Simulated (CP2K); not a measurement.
# Ge2SiH8 (SMILES [GeH3][SiH2][GeH3]): PM3

What is the vertical ionisation energy of Ge2SiH8 at PM3? 

Program for the calculation: CP2K 2026.2.

2 further runs of the same task are left out: 2 set aside as unsound or not needed.

## Step 1: The system as given

Ge2SiH8 has 11 atoms, charge 0, and is taken as a singlet. SMILES: `[GeH3][SiH2][GeH3]`. The coordinates come from a PBE0-D4/def2-TZVP relaxation.

Bond lengths: Ge1–Si2 2.379 Å, Si2–Ge3 2.379 Å, Ge1–H4 1.538 Å, Ge1–H5 1.538 Å, Ge1–H6 1.538 Å, Si2–H7 1.489 Å, Si2–H8 1.489 Å, Ge3–H9 1.538 Å, Ge3–H10 1.538 Å, Ge3–H11 1.538 Å. Some angles: Ge1–Si2–Ge3 110.5°, Ge1–Si2–H7 109.5°, Ge1–Si2–H8 109.5°, Ge3–Si2–H7 109.5°, Ge3–Si2–H8 109.5°, Si2–Ge1–H4 111.3°, Si2–Ge1–H5 110.1°, Si2–Ge1–H6 110.1°, Si2–Ge3–H9 110.1°, Si2–Ge3–H10 110.1°.

## Step 2: A single-point energy at PM3

job.inp reads:

```
&GLOBAL
  PROJECT_NAME job
  RUN_TYPE ENERGY
  PRINT_LEVEL MEDIUM
&END GLOBAL
&FORCE_EVAL
  METHOD Quickstep
  &DFT
    &QS
      METHOD PM3
      EPS_DEFAULT 1.0E-10
      &SE
        &COULOMB
          CUTOFF [angstrom] 50
          RC_RANGE [angstrom] 0
        &END COULOMB
        &EXCHANGE
          CUTOFF [angstrom] 50
          RC_RANGE [angstrom] 0
        &END EXCHANGE
      &END SE
    &END QS
    &POISSON
      PERIODIC NONE
      POISSON_SOLVER ANALYTIC
    &END POISSON
    &SCF
      SCF_GUESS ATOMIC
      EPS_SCF 1.0E-06
      MAX_SCF 100
      ADDED_MOS 8
      &DIAGONALIZATION
        ALGORITHM STANDARD
      &END DIAGONALIZATION
      &MIXING
        METHOD DIRECT_P_MIXING
        ALPHA 0.4
      &END MIXING
    &END SCF
    &PRINT
      &MOMENTS
        PERIODIC F
        REFERENCE COM
        MAX_MOMENT 1
      &END MOMENTS
      &MO ON
        ENERGIES T
        OCCUPATION_NUMBERS T
        NDIGITS 6
        &EACH
          QS_SCF 0
        &END EACH
        ADD_LAST NUMERIC
      &END MO
      &HIRSHFELD OFF
      &END HIRSHFELD
    &END PRINT
  &END DFT
  &SUBSYS
    &CELL
      ABC 15.3 14.3 13.9
      PERIODIC NONE
    &END CELL
    &COORD
      SCALED T
      Ge   0.41378431   0.59092657   0.43130576
      Si   0.47224837   0.43853497   0.45504676
      Ge   0.60633333   0.44652098   0.54126978
      H    0.32694771   0.58733916   0.37567986
      H    0.47872549   0.65136713   0.37414029
      H    0.39734641   0.63840909   0.52893165
      H    0.48730719   0.39318531   0.36006115
      H    0.40849673   0.38061189   0.50980216
      H    0.59160784   0.49258392   0.63993885
      H    0.67305229   0.50571678   0.48521223
      H    0.64532680   0.34863287   0.55734173
    &END COORD
  &END SUBSYS
&END FORCE_EVAL
```

The run is started by

```bash
$ OMP_NUM_THREADS=1 cp2k.psmp job.inp > job.out
```

Output, cut to the lines that bear on the results:

```text
CP2K| version string:                                       CP2K version 2026.2
[...]
 GLOBAL| Method name                                                        CP2K
[...]
 GLOBAL| Run type                                                         ENERGY
[...]
                             - Atoms:                                         11
[...]
                             - Spherical basis functions:                     20
[...]
 Number of electrons:                                                         20
[...]
     1 P_Mix/Diag. 0.40E+00    0.0     0.77448555        -9.8794385410 -9.88E+00
[...]
    16 DIIS/Diag.  0.19E-06    0.0     0.00000077       -13.5574627257 -1.40E-11
  *** SCF run converged in    16 steps ***
  Core-core repulsion energy [eV]:                            712.21794392008076
  Core Hamiltonian energy [eV]:                              -509.78862333973530
  Two-electron integral energy [eV]:                        -1142.69328586315874
  Electronic energy [eV]:                                   -1081.13526627131455
  Total energy [eV]:                                         -368.91732235123391
  Atomic reference energy [eV]:                               370.94324317054514
  Heat of formation [kcal/mol]:                                46.71884765889232
[...]
 SE_DIPOLE| Moment [Debye]          0.31019710       0.61443089       0.23281874
 SE_DIPOLE| Derivative [a.u.]       0.00000000       0.00000000       0.00000000
 ENERGY| Total FORCE_EVAL ( QS ) energy [hartree]            -13.557462725746202
[...]
```

Run time: 0.28 s. Hardware: 1 thread of Arm Neoverse V1, shared host.

## Step 3: The doublet cation, same level

qs.inp reads:

```
&GLOBAL
  PROJECT_NAME qs
  RUN_TYPE ENERGY
  PRINT_LEVEL MEDIUM
&END GLOBAL

&FORCE_EVAL
  METHOD QS
  &DFT
    CHARGE 1
    MULTIPLICITY 2
    UKS T
    ! Quickstep
    &QS
      METHOD PM3
      EPS_DEFAULT 1.0E-10
      &SE
        &COULOMB
          CUTOFF [angstrom] 50
          RC_RANGE [angstrom] 0
        &END COULOMB
        &EXCHANGE
          CUTOFF [angstrom] 50
          RC_RANGE [angstrom] 0
        &END EXCHANGE
      &END SE
    &END QS
    &POISSON
      PERIODIC NONE
      POISSON_SOLVER ANALYTIC
    &END POISSON
    ! SCF settings
    &SCF
      SCF_GUESS ATOMIC
      EPS_SCF 1.0E-06
      MAX_SCF 100
      ADDED_MOS 8
      &DIAGONALIZATION
        ALGORITHM STANDARD
      &END DIAGONALIZATION
      &MIXING
        METHOD DIRECT_P_MIXING
        ALPHA 0.4
      &END MIXING
    &END SCF
    ! extra output
    &PRINT
      &MOMENTS
        PERIODIC F
        REFERENCE COM
        MAX_MOMENT 1
      &END MOMENTS
      &MO ON
        ENERGIES T
        OCCUPATION_NUMBERS T
        NDIGITS 6
        &EACH
          QS_SCF 0
        &END EACH
        ADD_LAST NUMERIC
      &END MO
      &HIRSHFELD OFF
      &END HIRSHFELD
    &END PRINT
  &END DFT
  ! structure
  &SUBSYS
    ! vacuum box
    &CELL
      ABC 15.3 14.3 13.9
      PERIODIC NONE
    &END CELL
    &COORD
      SCALED T
      Ge   0.41378431   0.59092657   0.43130576
      Si   0.47224837   0.43853497   0.45504676
      Ge   0.60633333   0.44652098   0.54126978
      H    0.32694771   0.58733916   0.37567986
      H    0.47872549   0.65136713   0.37414029
      H    0.39734641   0.63840909   0.52893165
      H    0.48730719   0.39318531   0.36006115
      H    0.40849673   0.38061189   0.50980216
      H    0.59160784   0.49258392   0.63993885
      H    0.67305229   0.50571678   0.48521223
      H    0.64532680   0.34863287   0.55734173
    &END COORD
  &END SUBSYS
&END FORCE_EVAL
```

The run is started by

```bash
$ OMP_NUM_THREADS=1 cp2k.psmp qs.inp > qs.out
```

Output, cut to the lines that bear on the results:

```text
CP2K| version string:                                       CP2K version 2026.2
[...]
 GLOBAL| Method name                                                        CP2K
[...]
 GLOBAL| Run type                                                         ENERGY
[...]
                             - Atoms:                                         11
[...]
                             - Spherical basis functions:                     20
[...]
 Number of electrons:                                                         10
[...]
     1 P_Mix/Diag. 0.40E+00    0.0     0.39066845        -9.5839693891 -9.58E+00
[...]
    27 DIIS/Diag.  0.31E-06    0.0     0.00000077       -13.1850903714 -9.49E-12
  *** SCF run converged in    27 steps ***
  Core-core repulsion energy [eV]:                            712.21794392008076
  Core Hamiltonian energy [eV]:                              -482.58554750808287
  Two-electron integral energy [eV]:                        -1176.83390338307572
  Electronic energy [eV]:                                   -1071.00249919962062
  Total energy [eV]:                                         -358.78455527953992
  Atomic reference energy [eV]:                               370.94324317054514
  Heat of formation [kcal/mol]:                               280.38602589859056
[...]
 SE_DIPOLE| Moment [Debye]          0.86929656       1.72522422       0.65280608
 SE_DIPOLE| Derivative [a.u.]       0.00000000       0.00000000       0.00000000
 ENERGY| Total FORCE_EVAL ( QS ) energy [hartree]            -13.185090371399635
[...]
```

Run time: 0.32 s. Hardware: 1 thread of Arm Neoverse V1, shared host.

## Step 4: Outcome

Level: PM3.

| quantity | value |
| --- | --- |
| singlet Ge2SiH8: total energy | -13.55746 Eh |
| singlet Ge2SiH8: dipole moment | 0.73 D |
| singlet Ge2SiH8: HOMO energy | -10.38 eV |
| singlet Ge2SiH8: LUMO energy | -2.29 eV |
| singlet Ge2SiH8: HOMO–LUMO gap | 8.09 eV |
| singlet Ge2SiH8: heat of formation | 46.7 kcal/mol |
| doublet cation: total energy | -13.18509 Eh |
| doublet cation: HOMO energy (highest over α and β) | -14.66 eV |
| doublet cation: LUMO energy (lowest over α and β) | -9.90 eV |
| doublet cation: heat of formation | 280.4 kcal/mol |
| vertical ionisation energy (to the doublet cation) | 10.133 eV |

**Reading.** The vertical ionisation energy comes to 10.13 eV (234 kcal/mol).
